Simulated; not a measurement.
# CCSD(T)/6-31G(d) (spherical functions) run of C6H9N (cyclopentanecarbonitrile)

What is the energy change on altering one bond length of C6H9N (cyclopentanecarbonitrile) at CCSD(T)/6-31G* (spherical functions)? 

Program for the calculation: unnamed code.

37 further runs of the same task are left out: 37 set aside as unsound or not needed. Runs told in other sessions of the task aren't counted.

### Step 1. The structure to begin with

C6H9N has 16 atoms, charge 0, and is taken as a singlet. As SMILES, `N#CC1CCCC1`. The coordinates come from a PBE0-D4/def2-TZVP relaxation. This is one conformer, not always the lowest.

Bond lengths: N1–C2 1.150 Å, C2–C3 1.458 Å, C3–C4 1.535 Å, C4–C5 1.532 Å, C5–C6 1.545 Å, C3–C7 1.535 Å, C6–C7 1.533 Å, C3–H8 1.093 Å, C4–H9 1.090 Å, C4–H10 1.093 Å, C5–H11 1.091 Å, C5–H12 1.092 Å, C6–H13 1.091 Å, C6–H14 1.091 Å, C7–H15 1.090 Å, C7–H16 1.093 Å. Some angles: N1–C2–C3 178.8°, C2–C3–C4 111.0°, C2–C3–C7 111.1°, C4–C3–C7 102.2°, C3–C4–C5 104.3°, C4–C5–C6 106.0°, C5–C6–C7 106.0°, C3–C7–C6 104.4°, C2–C3–H8 107.7°, C4–C3–H8 112.4°.

### Step 2. A single-point energy at CCSD(T)/6-31G(d) (spherical functions)

job.yaml reads:

```yaml
crystal:
  periodic: [false, false, false]
  atoms:
    - {symbol: N, position_ang: [1.184170, -2.728180, 0.437850]}
    - {symbol: C, position_ang: [0.881890, -1.650610, 0.703440]}
    - {symbol: C, position_ang: [0.487380, -0.281670, 1.013170]}
    - {symbol: C, position_ang: [1.090210, 0.707090, 0.005110]}
    - {symbol: C, position_ang: [0.193830, 0.580980, -1.231270]}
    - {symbol: C, position_ang: [-1.173830, 0.079940, -0.715310]}
    - {symbol: C, position_ang: [-1.020120, -0.080710, 0.801470]}
    - {symbol: H, position_ang: [0.795960, -0.070750, 2.040180]}
    - {symbol: H, position_ang: [2.143480, 0.515030, -0.201510]}
    - {symbol: H, position_ang: [1.012700, 1.707450, 0.439540]}
    - {symbol: H, position_ang: [0.116200, 1.530270, -1.763200]}
    - {symbol: H, position_ang: [0.619870, -0.140350, -1.931020]}
    - {symbol: H, position_ang: [-1.420940, -0.880000, -1.172210]}
    - {symbol: H, position_ang: [-1.986840, 0.765170, -0.959580]}
    - {symbol: H, position_ang: [-1.619230, -0.892890, 1.214170]}
    - {symbol: H, position_ang: [-1.304730, 0.839220, 1.319180]}
basis:
  gaussian: {orbitals: 6-31G_st_-spherical.json}
correlation: {method: ccsd_t, frozen_orbitals: {C: 1, H: 0, "N": 1}}
accuracy: high
scf: {omitted_lower_state_checks: [cluster_reference, increment]}
```

The basis set 6-31G* is read from a file made from the Basis Set Exchange's data (not shown).

Launch:

```bash
$ dft run job.yaml --threads 1 --pin off --max-ram 3480MiB --events-out events.jsonl --progress --plain --runs-dir runs
```

What it wrote, shortened:

```text
Warning: RAYON_NUM_THREADS=1 ignored (pool sized by the plan → 1); use --threads N
Functional definition: HF
  name "HF"
[...]
2971 factors; integrals over basis functions are off by at most 3.5e-9 eV
[...]
mean field -7806.84712688 eV, -286.8963402416 hartree, gradient 6.4e-8 eV, S^2 0.000000; 0 other end points of the search recorded, 0 dependent functions left out
7 core orbitals not correlated: weight in the atoms' cores, before any rotation towards them, 1.000 or more for the frozen orbitals, at most 0.000 for the correlated occupied ones
reference -7806.84712688 eV, -286.8963402416 hartree; 19, 19 occupied and 90, 90 virtual orbitals, 2971 factors
second order -25.02581948 eV of doubles, -0.00000000 eV of singles
cycle   1  -25.63282383 eV  change   -6.1e-1 eV  update   1.2e-1
[...]
cycle  20  -26.55689443 eV  change   -1.2e-9 eV  update   1.6e-9
perturbative correction -0.94284522 eV, -0.0346489229 hartree
Total energy: -7834.34686653 eV, -287.9069370340 hartree
Checks for a lower state left out: cluster_reference, increment
```

Wall time 54 s (1 thread of Intel Xeon 6975P-C (Granite Rapids), shared host); peak memory 1.3 GiB.

### Step 3. The distorted shape, same level

in.yaml reads:

```yaml
crystal:
  periodic: [false, false, false]
  atoms:
    - {symbol: "N", position_ang: [1.207458, -3.012960, 0.597425]}
    - {symbol: C, position_ang: [0.905178, -1.935390, 0.863015]}
    - {symbol: C, position_ang: [0.510668, -0.566450, 1.172745]}
    - {symbol: C, position_ang: [1.113498, 0.422310, 0.164685]}
    - {symbol: C, position_ang: [0.217118, 0.296200, -1.071695]}
    - {symbol: C, position_ang: [-1.150542, -0.204840, -0.555735]}
    - {symbol: C, position_ang: [-0.996832, -0.365490, 0.961045]}
    - {symbol: H, position_ang: [0.819248, -0.355530, 2.199755]}
    - {symbol: H, position_ang: [2.166768, 0.230250, -0.041935]}
    - {symbol: H, position_ang: [1.035988, 1.422670, 0.599115]}
    - {symbol: H, position_ang: [0.116200, 1.530270, -1.763200]}
    - {symbol: H, position_ang: [0.643158, -0.425130, -1.771445]}
    - {symbol: H, position_ang: [-1.397652, -1.164780, -1.012635]}
    - {symbol: H, position_ang: [-1.963552, 0.480390, -0.800005]}
    - {symbol: H, position_ang: [-1.595942, -1.177670, 1.373745]}
    - {symbol: H, position_ang: [-1.281442, 0.554440, 1.478755]}
basis:
  gaussian:
    orbitals: 6-31G_st_-spherical.json
magnetization:
  spin_polarized: false
correlation:
  method: ccsd_t
  frozen_orbitals: {C: 1, H: 0, "N": 1}
accuracy: high
scf:
  omitted_lower_state_checks: [cluster_reference, increment]
```

The basis set 6-31G* is read from a file made from the Basis Set Exchange's data (not shown).

Launch:

```bash
$ dft run in.yaml --threads 1 --pin off --max-ram 3480MiB --events-out events.jsonl --progress --plain --runs-dir runs
```

What it wrote, shortened:

```text
Warning: RAYON_NUM_THREADS=1 ignored (pool sized by the plan → 1); use --threads N
[... 2 set-up lines as earlier in the session ...]
[...]
2975 factors; integrals over basis functions are off by at most 3.5e-9 eV
[...]
mean field -7805.70516359 eV, -286.8543738649 hartree, gradient 7.9e-8 eV, S^2 0.000000; 0 other end points of the search recorded, 0 dependent functions left out
7 core orbitals not correlated: weight in the atoms' cores, before any rotation towards them, 1.000 or more for the frozen orbitals, at most 0.000 for the correlated occupied ones
reference -7805.70516359 eV, -286.8543738649 hartree; 19, 19 occupied and 90, 90 virtual orbitals, 2975 factors
second order -25.14921014 eV of doubles, -0.00000000 eV of singles
cycle   1  -25.75527066 eV  change   -6.1e-1 eV  update   1.2e-1
[...]
cycle  20  -26.73379333 eV  change    1.6e-9 eV  update   1.2e-9
perturbative correction -0.96857212 eV, -0.0355943688 hartree
Total energy: -7833.40752904 eV, -287.8724170178 hartree
Checks for a lower state left out: cluster_reference, increment
```

It took 60 s on 1 thread of Intel Xeon 6975P-C (Granite Rapids), shared host; peak memory 1.3 GiB.

### Step 4. Results

Level: CCSD(T)/6-31G* (spherical functions), 7 core orbitals frozen.

| quantity | value |
| --- | --- |
| first shape: total energy | -287.90694 Eh |
| first shape: correlation energy (7 core orbitals frozen) | -1010.6 mEh |
| first shape: (T) correction | -34.65 mEh |
| first shape: T1 diagnostic | 0.010 |
| distorted shape: total energy | -287.87242 Eh |
| distorted shape: correlation energy (7 core orbitals frozen) | -1018.0 mEh |
| distorted shape: (T) correction | -35.59 mEh |
| distorted shape: T1 diagnostic | 0.011 |
| energy change with the C5–H11 bond stretched from 1.091 to 1.418 Å | 0.939 eV |

In words: With the C5–H11 bond stretched from 1.091 to 1.418 Å the energy rises by 0.94 eV (90.6 kJ/mol). The first shape isn't relaxed at this level, so the change isn't measured from a minimum. The triples (first shape) make up 3.4 % of the correlation energy. The triples (distorted shape) make up 3.5 % of the correlation energy.
